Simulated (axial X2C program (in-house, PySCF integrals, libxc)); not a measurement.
# All-electron X2C curves of FrI⁺

What are the state, bond length, wavenumber and bond energy of FrI⁺, and what does spin–orbit coupling change?

The runs use an in-house X2C program for linear molecules on PySCF integrals; all-electron X2C, Fr dyall-v2z, I dyall-v2z.

All values are calculated.

## 1. The job

Input file task.json:

```json
{
 "zs": [
  87,
  53
 ],
 "q": 1,
 "bas": [
  "dyall-v2z",
  "dyall-v2z"
 ],
 "levels": [
  "PBE0",
  "HF",
  "BHandHLYP",
  "BP86"
 ],
 "cc": false,
 "r0": 3.56,
 "npts": 10,
 "nst": 2,
 "ntry": 6
}
```

Keys: zs atomic numbers; q charge; bas basis sets; levels methods (HF also brings MP2); cc coupled cluster on or off; r0 starting distance in Å; npts points asked for on the curve; nst determinants followed; ntry starts of the search.

Command:

```
$ python so2c.py task.json out
```

Spin-free means the one-electron spin-free X2C Hamiltonian; two-component (2c) means X2C with spin–orbit coupling and atomic mean-field two-electron Coulomb and Gaunt terms. Basis: Fr dyall-v2z contracted to [13s15p10d5f], I dyall-v2z contracted to [9s9p7d]; Gaussian nuclei, density fitting. Masses: Fr 223.020 u, I 126.904 u.

Notation: σ, π±, δ± give the projection m of an orbital's angular momentum (0, ±1, ±2), α and β its spin, Λ and M_S the sums; ω is the projection of a spinor's total angular momentum and Ω the sum. Logs are in hartree.

The results follow Hamiltonian by Hamiltonian and level by level.

## 2. Search for the lowest determinant

PBE0 moves the distance from 3.560 Å to 4.073 Å and compares determinants there.

Spin-free determinants:

```tsv
ΔE (eV)	state	open shells
0.00	M_S = 1/2, Λ = 1	beyond closed shells: π+α, π+β, π-α
0.25	M_S = 1/2, Λ = 0	beyond closed shells: σα
6.63	M_S = 3/2, Λ = 0	beyond closed shells: σα, π+α, π-α
6.66	M_S = 3/2, Λ = 1	beyond closed shells: 2 × σα, π+α, π+β, π-α
6.70	M_S = 1/2, Λ = 0	beyond closed shells: σβ, π+α, π-α
7.10	M_S = 1/2, Λ = 1	beyond closed shells: 2 × σα, π+α, π+β, π-β
7.71	M_S = 1/2, Λ = 2	beyond closed shells: σα, π+α, π+β
```

Two-component determinants:

| ΔE (eV) | state | open shells |
| --- | --- | --- |
| 0.00 | Ω = 3/2 | excess of +ω over −ω: ω = 3/2 |
| 0.21 | Ω = 1/2 | excess of +ω over −ω: ω = 1/2 |
| 6.46 | Ω = 5/2 | excess of +ω over −ω: 2 × ω = 1/2, ω = 3/2 |
| 6.59 | Ω = 1/2 | excess of +ω over −ω: 2 × ω = -1/2, ω = 3/2 |
| 7.29 | Ω = 1/2 | excess of +ω over −ω: ω = 1/2 |

## 3. PBE0, spin-free

State followed: M_S = 1/2, Λ = 1 (beyond closed shells: π+α, π+β, π-α). The scan is laid around 4.073 Å, a first estimate of the minimum, and this SCF restarts from the orbitals of the search.

Output at 4.073 Å:

```text
spin-free X2C-1e  PBE0
basis functions 214  fitting functions 1212  grid points 5811
iter        total energy     max residual
   1     -31380.469815822     1.30e-05
   2     -31380.469815823     1.36e-05
converged
one-electron -43983.51035300  Coulomb 12625.40771822  exact exchange -153.09509716  xc functional -468.34797868  nuclear repulsion 599.07589481
```

Along the bond, energies from the lowest point:

```tsv
R (Å)	E (eV)	μ (D)	HOMO (eV)	LUMO (eV)	iterations
3.543	0.1277	-4.35	-11.94	-9.72	8
3.706	0.0477	-4.73	-11.77	-9.55	7
3.829	0.0172	-5.02	-11.66	-9.44	7
3.951	0.0030	-5.31	-11.55	-9.32	7
4.073	0.0000	-5.60	-11.44	-9.22	2
4.216	0.0049	-5.95	-11.32	-9.10	7
4.358	0.0155	-6.29	-11.21	-8.98	7
4.541	0.0325	-6.73	-11.07	-8.84	7
4.765	0.0546	-7.26	-10.91	-8.68	7
5.091	0.0840	-8.01	-10.70	-8.47	7
```

Dipoles are positive if I is the positive end and refer to the centre of mass.

Outer orbitals at the reference distance:

```tsv
symmetry	occupied	ε (eV)	atomic character
σα	yes	-23.43	96% I s, 3% Fr p
σβ	yes	-22.38	96% I s, 3% Fr p
π+β	yes	-18.52	100% Fr p
π-α	yes	-18.52	100% Fr p
π+α	yes	-18.52	100% Fr p
π-β	yes	-18.52	100% Fr p
σα	yes	-18.49	100% Fr p
σβ	yes	-18.49	99% Fr p
π-α	yes	-12.36	99% I p
π+α	yes	-12.36	99% I p
σα	yes	-11.97	95% I p, 2% Fr p
σβ	yes	-11.62	94% I p, 2% Fr p
π+β	yes	-11.44	99% I p
π-β	no	-9.22	99% I p
σα	no	-4.99	97% Fr s
σβ	no	-4.98	97% Fr s
σα	no	-3.02	74% Fr p, 22% Fr d, 2% Fr s
```

PBE0 fields in the half plane through the axis: z from -2.4 to 6.3 Å across, distance from the axis 0.15 to 2.25 Å upwards; Fr lies at z = 0 and I at z = 4.073 Å; the ELF is damped to zero where the density is low.

log10 density (e/bohr³). Ten even steps from '0' (-5.12 ) to '9' (2.02 ):
```
001122222222211122223333222211
011223333333222223333333333221
112233444443332233344444433322
122344455544433334444554443332
123345555555443344455555544332
233455666665543344555666554433
233455677765544445566776655433
234456789876544445567897655433
```

ELF. Ten even steps from ' ' (0.00 ) to '@' (0.86 ):
```
            ........                ....::::::::....        
        ..::--======--..          ::--============--::..    
      ..--++**######**==..      ..==++**########**++==::..  
    ..--++##%%%%%%%%%%##==      --**##%%%%%%%%%%%%##**++--..
    --++##%%%%%%##%%%%%%**..    ==%%@@@@%%####%%@@@@%%**==::
  ..==##%%%%**======**%%%%--    **@@@@##==::::--##@@@@%%**--
  ::++%%%%##==**##**==##%%==    **@@@@==--%%%%==--@@@@%%**==
  ::**%%%%++++==**==++++%%++  ..##@@%%--##::**%%--%%@@@@##==
```

Re = 4.057 Å, ωe = 40.9 cm⁻¹, ωexe = 0.343 cm⁻¹, Be = 0.01266 cm⁻¹, De = 0.197 eV, μ = -5.57 D.

## 4. HF, spin-free

The SCF at the reference distance of 4.073 Å:

```text
spin-free X2C-1e  HF
basis functions 214  fitting functions 1212  grid points 5811
iter        total energy     max residual
   1     -31371.407128634     7.92e-01
   2     -31371.447933423     7.88e-03
   3     -31371.448373327     2.87e-03
   4     -31371.448413430     9.21e-04
   5     -31371.448418836     1.15e-04
   6     -31371.448419317     6.19e-05
   7     -31371.448419377     1.98e-05
   8     -31371.448419390     6.58e-06
   9     -31371.448419391     1.18e-06
converged
one-electron -43981.55870634  Coulomb 12623.54158993  exact exchange -612.50719779  xc functional 0.00000000  nuclear repulsion 599.07589481
```

Re = 4.313 Å, ωe = 31.9 cm⁻¹, ωexe = 0.297 cm⁻¹, Be = 0.0112 cm⁻¹, De = 0.078 eV, μ = -6.36 D.

## 5. BHandHLYP, spin-free

The SCF at the reference distance of 4.073 Å:

```text
spin-free X2C-1e  BHandHLYP
basis functions 214  fitting functions 1212  grid points 5811
iter        total energy     max residual
   1     -31380.728656880     2.37e-01
   2     -31380.731991475     3.01e-03
   3     -31380.732014084     2.03e-03
   4     -31380.732020321     1.58e-04
   5     -31380.732020495     5.90e-05
   6     -31380.732020516     1.19e-05
   7     -31380.732020517     3.06e-06
converged
one-electron -43983.30284756  Coulomb 12625.23426818  exact exchange -306.21696033  xc functional -315.52237561  nuclear repulsion 599.07589481
```

Re = 4.127 Å, ωe = 38.5 cm⁻¹, ωexe = 0.347 cm⁻¹, Be = 0.01224 cm⁻¹, De = 0.177 eV, μ = -5.79 D.

## 6. BP86, spin-free

Output at 4.073 Å:

```text
spin-free X2C-1e  BP86
basis functions 214  fitting functions 1212  grid points 5811
iter        total energy     max residual
   1     -31384.623501979     3.06e-01
   2     -31384.629767293     7.33e-03
   3     -31384.629774712     2.64e-03
   4     -31384.629789244     8.91e-04
   5     -31384.629791230     4.30e-05
   6     -31384.629791250     1.74e-05
   7     -31384.629791252     1.95e-06
   8     -31384.629791253     2.03e-07
converged
one-electron -43983.41811386  Coulomb 12625.30695278  exact exchange 0.00000000  xc functional -625.59452497  nuclear repulsion 599.07589481
```

Re = 4.082 Å, ωe = 39.2 cm⁻¹, ωexe = 0.366 cm⁻¹, Be = 0.01251 cm⁻¹, De = 0.175 eV, μ = -5.52 D.

## 7. MP2, spin-free

Correlated methods: 15 electrons correlated (frozen shells, counted by type: Fr 5 s, 4 p, 3 d, 1 f; I 4 s, 3 p, 2 d), 167 virtual spinors in MP2.

MP2: Re = 4.146 Å, ωe = 39.8 cm⁻¹, Be = 0.01213 cm⁻¹, De = 0.193 eV.

## 8. A higher determinant, spin-free

State: M_S = 1/2, Λ = 0 (beyond closed shells: σα).

Output at the reference distance:

```text
spin-free X2C-1e  PBE0
basis functions 214  fitting functions 1212  grid points 5811
iter        total energy     max residual
   1     -31380.460494032     1.42e-05
   2     -31380.460494033     8.65e-06
converged
one-electron -43982.73531572  Coulomb 12624.65423006  exact exchange -153.09868646  xc functional -468.35661672  nuclear repulsion 599.07589481
```

```tsv
R (Å)	E above the lowest PBE0 point (eV)
3.543	0.353
3.706	0.301
3.829	0.278
3.951	0.263
4.073	0.254
4.216	0.247
4.358	0.244
4.541	0.242
4.765	0.240
```

No constants are quoted: the lowest point is the long end of the scan.

## 9. The spin-free curves together

Energy (eV) of the followed determinant, spin-free, from each level's lowest point:

```tsv
R (Å)	PBE0	HF	MP2	BHandHLYP	BP86
3.543	0.128	0.246	0.181	0.160	0.134
3.706	0.048	0.122	0.077	0.066	0.052
3.829	0.017	0.066	0.034	0.028	0.020
3.951	0.003	0.031	0.010	0.008	0.004
4.073	0.000	0.012	0.000	0.000	0.000
4.216	0.005	0.001	0.000	0.001	0.003
4.358	0.016	0.000	0.007	0.008	0.012
4.541	0.032	0.006	0.022	0.022	0.027
4.765	0.055	0.018	0.044	0.042	0.047
5.091	0.084	0.039	0.074	0.069	0.073
```

## 10. PBE0, 2c

State followed: Ω = 3/2 (excess of +ω over −ω: ω = 3/2). The scan is laid around 4.073 Å, a first estimate of the minimum, and this SCF restarts from the orbitals of the search.

The SCF at the reference distance of 4.073 Å:

```text
two-component X2C + atomic mean field  PBE0
basis functions 214  fitting functions 1212  grid points 5811
iter        total energy     max residual
   1     -31392.793404627     3.60e-05
   2     -31392.793404629     3.40e-05
   3     -31392.793404634     1.56e-06
   4     -31392.793404634     1.59e-07
converged
one-electron -43963.63435340  Coulomb 12622.64659084  exact exchange -153.09553633  xc functional -468.48558129  nuclear repulsion 599.07589481  atomic mean-field constant -29.30041926
```

Along the bond, energies from the lowest point:

```tsv
R (Å)	E (eV)	μ (D)	HOMO (eV)	LUMO (eV)	iterations
3.543	0.1226	-4.31	-11.86	-9.39	8
3.706	0.0447	-4.68	-11.71	-9.22	7
3.829	0.0154	-4.97	-11.59	-9.10	7
3.951	0.0021	-5.26	-11.48	-8.99	7
4.073	0.0000	-5.56	-11.37	-8.88	4
4.216	0.0058	-5.91	-11.25	-8.76	7
4.358	0.0172	-6.25	-11.12	-8.65	7
4.541	0.0351	-6.69	-10.98	-8.51	7
4.765	0.0583	-7.23	-10.81	-8.35	7
5.091	0.0889	-7.98	-10.58	-8.14	7
```

Dipoles are positive if I is the positive end and refer to the centre of mass.

Outer spinors at the reference distance:

```
   ω  occupied  ε (eV)   atomic character     λ mixture
 1/2       yes  -23.38   96% I s, 3% Fr p        100% σ
-1/2       yes  -22.36   94% I s, 5% Fr p   99% σ, 1% π
 1/2       yes  -21.86          100% Fr p  67% π, 33% σ
-1/2       yes  -21.86   98% Fr p, 2% I s  66% π, 34% σ
 3/2       yes  -17.16          100% Fr p        100% π
-3/2       yes  -17.16          100% Fr p        100% π
 1/2       yes  -17.15           99% Fr p  67% σ, 33% π
-1/2       yes  -17.15           99% Fr p  67% σ, 33% π
-1/2       yes  -12.85            99% I p  87% π, 13% σ
 1/2       yes  -12.34            97% I p  60% σ, 40% π
 3/2       yes  -11.98            99% I p        100% π
-1/2       yes  -11.41   94% I p, 2% Fr p  87% σ, 13% π
 1/2       yes  -11.37            97% I p  60% π, 40% σ
-3/2        no   -8.88            99% I p        100% π
 1/2        no   -5.02           97% Fr s        100% σ
-1/2        no   -5.01           97% Fr s        100% σ
 1/2        no   -3.19  89% Fr p, 8% Fr d  53% π, 47% σ
```

PBE0 fields in the half plane through the axis: z from -2.4 to 6.3 Å across, distance from the axis 0.15 to 2.25 Å upwards; Fr lies at z = 0 and I at z = 4.073 Å; the ELF is damped to zero where the density is low.

log10 density (e/bohr³). Ten even steps from ' ' (-5.03 ) to '@' (2.02 ):
```
    ....::::::::::::::::::......::::::::--------::::::......
  ....::::--------------::::::::::::----------------::::::..
....::::----==========------::::------============------::::
..::::----====++++++====------------================----::::
..::----==++++++++++++++==--------====++++++++++++====----::
::::--====++++******++++====----====++++++****++++++====----
::----==++++**######**++++==========++++**####****++====----
::----==++**##%%@@%%##**++========++++**##%%@@##**++++==----
```

ELF. Ten even steps from '0' (0.00 ) to '9' (0.86 ):
```
000000111100000000112222110000
000012344331000002344444432100
000134667654100014567777654310
001357888886300036788888876531
013578887888610048998778998642
014688644468730059974233799863
025787467647840169943884389874
025885546455850179837268389974
```

Re = 4.044 Å, ωe = 41.7 cm⁻¹, ωexe = 0.336 cm⁻¹, Be = 0.01275 cm⁻¹, De = 0.206 eV, μ = -5.49 D.

## 11. HF, 2c

The SCF at the reference distance of 4.073 Å:

```text
two-component X2C + atomic mean field  HF
basis functions 214  fitting functions 1212  grid points 5811
iter        total energy     max residual
   1     -31383.594432321     8.44e-01
   2     -31383.635394287     8.34e-03
   3     -31383.635842662     2.84e-03
   4     -31383.635883662     9.63e-04
   5     -31383.635889516     1.18e-04
   6     -31383.635890054     6.14e-05
   7     -31383.635890121     1.83e-05
   8     -31383.635890134     5.88e-06
   9     -31383.635890135     1.14e-06
converged
one-electron -43961.70348859  Coulomb 12620.79924597  exact exchange -612.50712306  xc functional 0.00000000  nuclear repulsion 599.07589481  atomic mean-field constant -29.30041926
```

Re = 4.306 Å, ωe = 32.3 cm⁻¹, ωexe = 0.293 cm⁻¹, Be = 0.01124 cm⁻¹, De = 0.070 eV, μ = -6.31 D.

## 12. BHandHLYP, 2c

The SCF at the reference distance of 4.073 Å:

```text
two-component X2C + atomic mean field  BHandHLYP
basis functions 214  fitting functions 1212  grid points 5811
iter        total energy     max residual
   1     -31393.015561010     2.53e-01
   2     -31393.018918605     3.00e-03
   3     -31393.018941076     2.04e-03
   4     -31393.018947299     1.63e-04
   5     -31393.018947479     6.08e-05
   6     -31393.018947501     1.22e-05
   7     -31393.018947502     3.07e-06
converged
one-electron -43963.43289223  Coulomb 12622.47869906  exact exchange -306.21764836  xc functional -315.62258152  nuclear repulsion 599.07589481  atomic mean-field constant -29.30041926
```

Re = 4.117 Å, ωe = 39.1 cm⁻¹, ωexe = 0.34 cm⁻¹, Be = 0.0123 cm⁻¹, De = 0.178 eV, μ = -5.73 D.

## 13. BP86, 2c

The SCF at the reference distance of 4.073 Å:

```text
two-component X2C + atomic mean field  BP86
basis functions 214  fitting functions 1212  grid points 5811
iter        total energy     max residual
   1     -31397.004760558     3.30e-01
   2     -31397.011049128     7.62e-03
   3     -31397.011056380     2.66e-03
   4     -31397.011071058     9.37e-04
   5     -31397.011073261     3.97e-05
   6     -31397.011073279     1.69e-05
   7     -31397.011073282     2.98e-06
   8     -31397.011073282     2.50e-07
converged
one-electron -43963.53735756  Coulomb 12622.54213401  exact exchange 0.00000000  xc functional -625.79132528  nuclear repulsion 599.07589481  atomic mean-field constant -29.30041926
```

Re = 4.066 Å, ωe = 40.2 cm⁻¹, ωexe = 0.353 cm⁻¹, Be = 0.01261 cm⁻¹, De = 0.186 eV, μ = -5.42 D.

## 14. MP2, 2c

Correlated methods: 15 electrons correlated (frozen shells, counted by type: Fr 5 s, 4 p, 3 d, 1 f; I 4 s, 3 p, 2 d), 167 virtual spinors in MP2.

MP2: Re = 4.139 Å, ωe = 40.2 cm⁻¹, Be = 0.01217 cm⁻¹, De = 0.199 eV.

## 15. A higher determinant, 2c

State: Ω = 1/2 (excess of +ω over −ω: ω = 1/2).

Output at the reference distance:

```text
two-component X2C + atomic mean field  PBE0
basis functions 214  fitting functions 1212  grid points 5811
iter        total energy     max residual
   1     -31392.785811664     3.82e-06
   2     -31392.785811664     3.64e-06
converged
one-electron -43963.18876410  Coulomb 12622.20608917  exact exchange -153.09570155  xc functional -468.48291072  nuclear repulsion 599.07589481  atomic mean-field constant -29.30041926
```

```tsv
R (Å)	E above the lowest PBE0 point (eV)
3.543	0.324
3.706	0.257
3.829	0.229
3.951	0.213
4.073	0.207
4.216	0.205
4.358	0.208
4.541	0.213
4.765	0.222
```

Re = 4.184 Å, ωe = 27.4 cm⁻¹, ωexe = 0.486 cm⁻¹, Be = 0.01191 cm⁻¹, μ = -6.14 D. Te = 0.21 eV.

## 16. The 2c curves together

Energy (eV) of the followed determinant, 2c, from each level's lowest point:

```tsv
R (Å)	PBE0	HF	MP2	BHandHLYP	BP86
3.543	0.123	0.242	0.177	0.156	0.128
3.706	0.045	0.120	0.075	0.064	0.049
3.829	0.015	0.064	0.033	0.027	0.018
3.951	0.002	0.030	0.010	0.007	0.003
4.073	0.000	0.011	0.000	0.000	0.000
4.216	0.006	0.001	0.000	0.001	0.004
4.358	0.017	0.000	0.008	0.009	0.014
4.541	0.035	0.006	0.023	0.024	0.030
4.765	0.058	0.019	0.046	0.044	0.051
5.091	0.089	0.041	0.077	0.072	0.079
```

Time for the job: 4.1 min (1 thread of Arm Neoverse N1, shared host); peak memory 0.49 GiB.

## 17. Constants

Lowest determinant that the search found at its distance, spin-free: M_S = 1/2, Λ = 1 (beyond closed shells: π+α, π+β, π-α).

Lowest determinant that the search found at its distance, 2c: Ω = 3/2 (excess of +ω over −ω: ω = 3/2).

| Hamiltonian | level | Re (Å) | ωe (cm⁻¹) | De (eV) | μ (D) |
| --- | --- | --- | --- | --- | --- |
| spin-free | PBE0 | 4.057 | 40.9 | 0.197 | -5.57 |
| spin-free | HF | 4.313 | 31.9 | 0.078 | -6.36 |
| spin-free | MP2 | 4.146 | 39.8 | 0.193 | n/a |
| spin-free | BHandHLYP | 4.127 | 38.5 | 0.177 | -5.79 |
| spin-free | BP86 | 4.082 | 39.2 | 0.175 | -5.52 |
| 2c | PBE0 | 4.044 | 41.7 | 0.206 | -5.49 |
| 2c | HF | 4.306 | 32.3 | 0.070 | -6.31 |
| 2c | MP2 | 4.139 | 40.2 | 0.199 | n/a |
| 2c | BHandHLYP | 4.117 | 39.1 | 0.178 | -5.73 |
| 2c | BP86 | 4.066 | 40.2 | 0.186 | -5.42 |

Dipoles are positive if I is the positive end and refer to the centre of mass.

Time per point (s) on 1 thread of Arm Neoverse N1, shared host (2c runs); the times are rough: PBE0 1.7, HF 1.6, MP2 1.8, BHandHLYP 1.8, BP86 0.54.

In words: At MP2, going from spin-free to two-component changes Re by -7 mÅ, ωe by +0.9 %; the spin-free picture holds up (part of it comes from the scalar share of the two-electron terms). It costs about 1.8 times the time. De moves by +0.01 eV; both De rest on single-determinant atoms, which can miss part of an open shell's spin–orbit lowering.

De refers to Fr+ + I, each in the lowest determinant found, which need not be this curve's own limit. The state is a single determinant with fixed occupations, the lowest that a limited PBE0 search found. De is counted from the lowest determinant-based energies of the atoms at the same level, without counterpoise correction. Density functionals use the spin component along the axis (collinear).
